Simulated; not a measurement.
Debugging a scan of the energy under strain of TiO2, space group P4_2/mnm (the DFT code, driven from Python).

Run as a notebook:

In [1]:
```python
import dft as az
import numpy as np
from tabulate import tabulate
```

In [2]:
```python
vectors0 = np.array([
    [2.430192, 0.0, 0.0],
    [0.0, 2.430192, 0.0],
    [0.0, 0.0, 1.565056],
])
sites = [
    ('Ti', (0.0, 0.0, 0.0)),
    ('Ti', (0.5, 0.5, 0.5)),
    ('O', (0.30496, 0.30496, 0.0)),
    ('O', (0.19504, 0.80496, 0.5)),
    ('O', (0.69504, 0.69504, 0.0)),
    ('O', (0.80496, 0.19504, 0.5)),
]
```

In [3]:
```python
def on_lattice(cell):
    crystal = az.Crystal(lattice=az.Lattice.of(cell))
    for symbol, position in sites:
        crystal = crystal.atom(symbol, position)
    return crystal

values = np.linspace(-0.01, 0.01, 5)
energies = []
for d in values:
    strain = np.diag([d, d, (1 + d) ** -2 - 1])
    cell = vectors0 @ (np.eye(3) + strain)
    job = (
        on_lattice(cell).calculation()
        .functional(az.Functional.PBE)
        .basis(31 * az.Ry)
        .scf(max_iterations=80)
        .occupations('fermi_dirac', width=0.05)
        .kpoints(8, 8, 12)
    )
    summary = job.run(threads=1, pin='off').report
    energies.append(summary['free_energy_ev'] / len(sites))
    print(f'd = {d:+.4f}  F = {energies[-1]:.5f} eV/atom')
energies = np.array(energies)

print(tabulate(zip(values, 1000 * (energies - energies.min())), headers=['strain', 'dE (meV/atom)'], floatfmt='.3f'))
curvature = 2 * np.polyfit(values, energies, 3)[1]
volume = abs(np.linalg.det(vectors0)) / len(sites)
print(f'd2E/dd2 over the volume: {curvature / volume * 160.21766:.1f} GPa')
```
```text
d = -0.0100  F = -1125.64136 eV/atom
d = -0.0050  F = -1125.34358 eV/atom
d = +0.0000  F = -1125.04511 eV/atom
d = +0.0050  F = -1124.74535 eV/atom
d = +0.0100  F = -1124.44409 eV/atom
  strain    dE (meV/atom)
--------  ---------------
  -0.010            0.000
  -0.005          297.778
   0.000          596.245
   0.005          896.011
   0.010         1197.274
d2E/dd2 over the volume: 4915.0 GPa
```

No error stopped it. What is wrong with the input all the same?

The fault: the cell is far too small. Mended:

```diff
--- before
+++ after
@@
 vectors0 = np.array([
-    [2.430192, 0.0, 0.0],
-    [0.0, 2.430192, 0.0],
-    [0.0, 0.0, 1.565056],
+    [4.5922, 0.0, 0.0],
+    [0.0, 4.5922, 0.0],
+    [0.0, 0.0, 2.9574],
 ])
@@
         .occupations('fermi_dirac', width=0.05)
-        .kpoints(8, 8, 12)
+        .kpoints(4, 4, 6)
     )
```

The cells in order, each with its output:

(earlier cells as before)

```python
vectors0 = np.array([
    [4.5922, 0.0, 0.0],
    [0.0, 4.5922, 0.0],
    [0.0, 0.0, 2.9574],
])
sites = [
    ('Ti', (0.0, 0.0, 0.0)),
    ('Ti', (0.5, 0.5, 0.5)),
    ('O', (0.30496, 0.30496, 0.0)),
    ('O', (0.19504, 0.80496, 0.5)),
    ('O', (0.69504, 0.69504, 0.0)),
    ('O', (0.80496, 0.19504, 0.5)),
]
```

```python
def on_lattice(cell):
    crystal = az.Crystal(lattice=az.Lattice.of(cell))
    for symbol, position in sites:
        crystal = crystal.atom(symbol, position)
    return crystal

values = np.linspace(-0.01, 0.01, 5)
energies = []
for d in values:
    strain = np.diag([d, d, (1 + d) ** -2 - 1])
    cell = vectors0 @ (np.eye(3) + strain)
    job = (
        on_lattice(cell).calculation()
        .functional(az.Functional.PBE)
        .basis(31 * az.Ry)
        .scf(max_iterations=80)
        .occupations('fermi_dirac', width=0.05)
        .kpoints(4, 4, 6)
    )
    summary = job.run(threads=1, pin='off').report
    energies.append(summary['free_energy_ev'] / len(sites))
    print(f'd = {d:+.4f}  F = {energies[-1]:.5f} eV/atom')
energies = np.array(energies)

print(tabulate(zip(values, 1000 * (energies - energies.min())), headers=['strain', 'dE (meV/atom)'], floatfmt='.3f'))
curvature = 2 * np.polyfit(values, energies, 3)[1]
volume = abs(np.linalg.det(vectors0)) / len(sites)
print(f'd2E/dd2 over the volume: {curvature / volume * 160.21766:.1f} GPa')
```

    d = -0.0100  F = -1212.87386 eV/atom
    d = -0.0050  F = -1212.87818 eV/atom
    d = +0.0000  F = -1212.88002 eV/atom
    d = +0.0050  F = -1212.87924 eV/atom
    d = +0.0100  F = -1212.87563 eV/atom
      strain    dE (meV/atom)
    --------  ---------------
      -0.010            6.158
      -0.005            1.846
       0.000            0.000
       0.005            0.780
       0.010            4.396
    d2E/dd2 over the volume: 1627.8 GPa

Caveats:
- Total energies depend on the potentials; only differences at equal settings carry meaning.
- No spin polarisation was allowed.
- The curvature belongs to this strain pattern and to the cell's stress; it equals a single elastic constant only for simple patterns.
- The structure is a deposited one; some such entries were measured under pressure or heat, so a shift against it needn't be the functional's error alone.
- The ions keep their fractional positions (clamped ions).
- Wall time of the script: 9.7 s on 1 thread of Arm Neoverse V1, with other jobs on the host, peak memory 0.39 GiB.
